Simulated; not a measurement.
# C2H6BP: molecular dynamics, part 2 of 2

The plan is to follow the molecule's vibrations and see whether its bonds hold. The start is relaxed first. Runs: 150 steps of 0.25 fs at constant energy, with velocities drawn for 300 K; 150 steps of 0.5 fs at constant energy, with velocities drawn for 1000 K. SMILES of the start: C=CBP.

RKS LDA/6-31G*.

**9. Frames and traces**

One step in 6; energies are changes from step 0:

```tsv
time (fs)	T (K)	potential energy change (meV/atom)	total energy change (meV/atom)
0.0	1000	0.0	0.00
3.0	481	54.3	0.65
6.0	563	45.4	0.27
9.0	476	54.8	0.62
12.0	563	45.5	0.39
15.0	462	56.1	0.46
18.0	516	50.4	0.34
21.0	626	39.0	0.26
24.0	452	57.2	0.54
27.0	450	57.2	0.37
30.0	363	66.5	0.61
33.0	492	52.8	0.28
36.0	497	52.5	0.40
39.0	522	49.8	0.35
42.0	428	59.5	0.38
45.0	242	79.0	0.61
48.0	493	52.7	0.30
51.0	460	56.3	0.47
54.0	491	52.8	0.18
57.0	289	74.1	0.65
60.0	596	42.1	0.30
63.0	566	45.4	0.48
66.0	441	58.2	0.38
69.0	469	55.3	0.37
72.0	587	43.1	0.43
75.0	572	44.6	0.37
```

time (fs), T (K) and a bar:
```
      0.0       1000 ##############################
      3.5        442 #########
      6.5        574 ##############
     10.0        596 ###############
     13.0        456 #########
     16.5        539 ############
     19.5        454 #########
     23.0        599 ###############
     26.0        386 #######
     29.5        390 #######
     32.5        510 ###########
     36.0        497 ###########
     39.0        522 ############
     42.5        452 #########
     45.5        214 
     49.0        574 ##############
     52.0        404 #######
     55.5        353 #####
     58.5        497 ###########
     62.0        537 ############
     65.0        590 ##############
     68.5        374 ######
     71.5        629 ################
     75.0        572 ##############
```

**10. Frames from the trajectory**

Extended XYZ, with forces in eV/Å:

```xyz
10
time_fs=9.5 T=531 dE=0.4890
C    -1.037   -0.224   -1.133   -0.126   -3.634   -0.878
C    -0.230   -1.078   -0.459    0.300    1.310    1.213
B     0.558   -0.473    0.822   -0.149   -0.873   -1.270
P     1.377    1.194    0.675    0.584   -1.073   -0.443
H    -1.010    0.698   -0.707   -0.509    3.584    0.657
H    -1.776   -0.504   -1.937    0.708    0.299    0.588
H    -0.257   -2.128   -0.710    0.176   -0.763   -0.087
H     0.884   -1.090    1.816   -0.269   -0.181   -0.157
H     1.206    1.742    1.945   -0.322    0.553    0.576
H     0.453    1.819   -0.167   -0.393    0.778   -0.199
10
time_fs=19.0 T=455 dE=0.5690
C    -1.014   -0.165   -1.060    0.358   -4.647   -1.772
C    -0.157   -1.092   -0.431   -1.932    3.703   -0.893
B     0.520   -0.518    0.813    0.248    0.329    0.260
P     1.364    1.174    0.649   -0.874    0.776    0.283
H    -1.200    0.805   -0.773    0.117    2.642    1.440
H    -1.719   -0.336   -1.977    1.200   -0.577    1.300
H    -0.083   -2.099   -0.782   -0.081   -1.010   -0.398
H     0.681   -1.135    1.844    0.090   -0.046   -0.097
H     1.060    1.952    1.865    0.203   -0.616   -0.527
H     0.434    1.925   -0.230    0.670   -0.554    0.405
10
time_fs=28.0 T=484 dE=0.5365
C    -0.976   -0.178   -0.992   -3.361    1.082   -3.944
C    -0.154   -0.993   -0.447    2.655   -2.153    1.711
B     0.503   -0.541    0.816    0.518    1.056    0.755
P     1.345    1.156    0.630    0.247   -0.361    0.829
H    -1.143    0.846   -0.628   -0.265   -0.107   -0.246
H    -1.496   -0.616   -1.927    0.047    1.279    1.128
H    -0.009   -1.987   -0.848   -0.094   -0.677   -0.239
H     0.541   -1.225    1.807    0.305    0.085    0.123
H     0.981    1.952    1.754    0.160   -0.072    0.269
H     0.590    1.910   -0.298   -0.212   -0.131   -0.386
10
time_fs=37.5 T=584 dE=0.4328
C    -1.029   -0.160   -1.043    0.680   -0.248    0.893
C    -0.071   -0.981   -0.434   -2.508    0.513   -1.972
B     0.525   -0.500    0.874    0.199   -0.271   -0.423
P     1.327    1.133    0.629    1.011   -0.626    0.622
H    -1.224    0.872   -0.556    0.066   -1.399   -0.915
H    -1.696   -0.475   -1.919    0.842    0.335    1.024
H    -0.015   -1.998   -0.901    0.193    0.377    0.483
H     0.621   -1.223    1.835    0.101    0.194    0.124
H     1.021    1.884    1.765   -0.139    0.726    0.368
H     0.689    1.716   -0.473   -0.445    0.400   -0.203
10
time_fs=47.0 T=346 dE=0.6808
C    -1.031   -0.194   -1.056   -1.651    3.269    0.756
C    -0.105   -0.940   -0.494    1.559   -2.109    2.393
B     0.557   -0.475    0.903   -0.774   -0.834   -1.248
P     1.328    1.112    0.645    0.165    2.131   -0.217
H    -1.382    0.867   -0.656    1.169   -1.781   -0.263
H    -1.716   -0.396   -1.844   -0.421   -1.035   -1.308
H     0.097   -2.024   -0.793   -0.398    1.159   -0.147
H     0.775   -1.089    1.926   -0.271   -0.193   -0.282
H     1.070    2.087    1.719    0.193   -0.542   -0.624
H     0.626    1.647   -0.542    0.430   -0.065    0.940
10
time_fs=56.0 T=294 dE=0.7361
C    -1.087   -0.197   -1.089    3.764    1.221    4.840
C    -0.113   -0.938   -0.441   -1.203   -1.029   -1.900
B     0.541   -0.502    0.850    0.107    0.251    0.754
P     1.343    1.124    0.660    0.401    0.767   -0.400
H    -1.194    0.829   -0.565   -0.799   -1.228   -1.452
H    -1.498   -0.662   -1.897   -1.980   -0.552   -2.687
H     0.089   -1.960   -0.930   -0.187    0.959    0.804
H     0.751   -1.110    1.869   -0.102   -0.297   -0.124
H     1.186    2.196    1.573    0.026   -0.230    0.645
H     0.618    1.735   -0.381   -0.027    0.138   -0.481
10
time_fs=65.5 T=527 dE=0.4915
C    -1.052   -0.245   -1.067   -2.604    2.421   -1.914
C    -0.169   -0.961   -0.436    1.593   -1.302    0.593
B     0.527   -0.513    0.835    0.280    0.575    0.400
P     1.365    1.161    0.665    0.378   -1.246    0.190
H    -1.530    0.758   -0.916    0.998   -0.238    1.144
H    -1.545   -0.533   -1.977   -0.203   -1.164   -0.914
H     0.063   -1.954   -0.882   -0.104    0.166    0.251
H     0.658   -1.322    1.723    0.238    0.311    0.205
H     1.321    2.046    1.756   -0.131    0.138    0.402
H     0.686    1.845   -0.345   -0.445    0.338   -0.357
10
time_fs=75.0 T=572 dE=0.4460
C    -1.112   -0.245   -1.154    1.417   -2.637    0.561
C    -0.186   -1.011   -0.430   -1.567    2.599   -0.469
B     0.531   -0.484    0.848   -0.146    0.006   -1.010
P     1.392    1.183    0.673   -0.362   -0.201    0.430
H    -1.421    0.704   -0.678   -0.106    0.027   -0.710
H    -1.583   -0.724   -2.098    0.323    1.126    1.410
H     0.009   -2.024   -0.734    0.137   -0.836   -0.487
H     0.745   -1.298    1.722    0.172    0.391    0.186
H     1.361    1.787    2.011   -0.170    0.049   -0.878
H     0.615    2.022   -0.279    0.302   -0.525    0.967
```

Reading of run 2. The temperature starts at 1000 K and averages 469 K in the second half, where it ranges from 214 to 656 K. About half is expected from a start at a minimum: kinetic energy passes into potential energy until both shares match. The total energy strays from its start by at most 0.76 meV/atom, 1.5 % of the mean kinetic energy, which is good for a step of 0.5 fs. The bonding pattern survives the run.

**11. What came out**

This closing draws on all 2 parts.

```
                                 quantity                                    value
                  relaxation of the start                 15 moves, 0.706 eV lower
                            run 1: length                     150 steps of 0.25 fs
  run 1: temperature, first and last step                            300 and 125 K
          run 1: temperature, second half             mean 137 K, from 97 to 203 K
     run 1: potential energy, second half  +17 meV/atom from this run's first step
run 1: largest change of the total energy                            0.04 meV/atom
            run 1: bonds formed or broken                                        0
                            run 2: length                      150 steps of 0.5 fs
  run 2: temperature, first and last step                           1000 and 572 K
          run 2: temperature, second half            mean 469 K, from 214 to 656 K
     run 2: potential energy, second half  +55 meV/atom from this run's first step
run 2: largest change of the total energy                            0.76 meV/atom
            run 2: bonds formed or broken                                        0
```

What this shows: Mean temperatures of the second halves: 137 K, 469 K. No bond formed or broke in any run. 75 fs on 10 atoms is far too short and small for converged averages. The nuclei move classically, without zero-point motion, which matters most for hydrogen.

Wall times with 10 atoms in the input: LDA/6-31G* relaxation, 25 s; LDA/6-31G* dynamics (2 runs), 2.8 to 2.9 min each. They ran on one thread of Arm Neoverse V1. Launch command: `dft run input.yaml --threads 1 --pin off --max-ram 2048MiB --backend cpu --events-out ev --progress --plain --runs-dir out`. The times give a sense of scale, and aren't a controlled comparison. The hosts were shared, and the program was a development build.
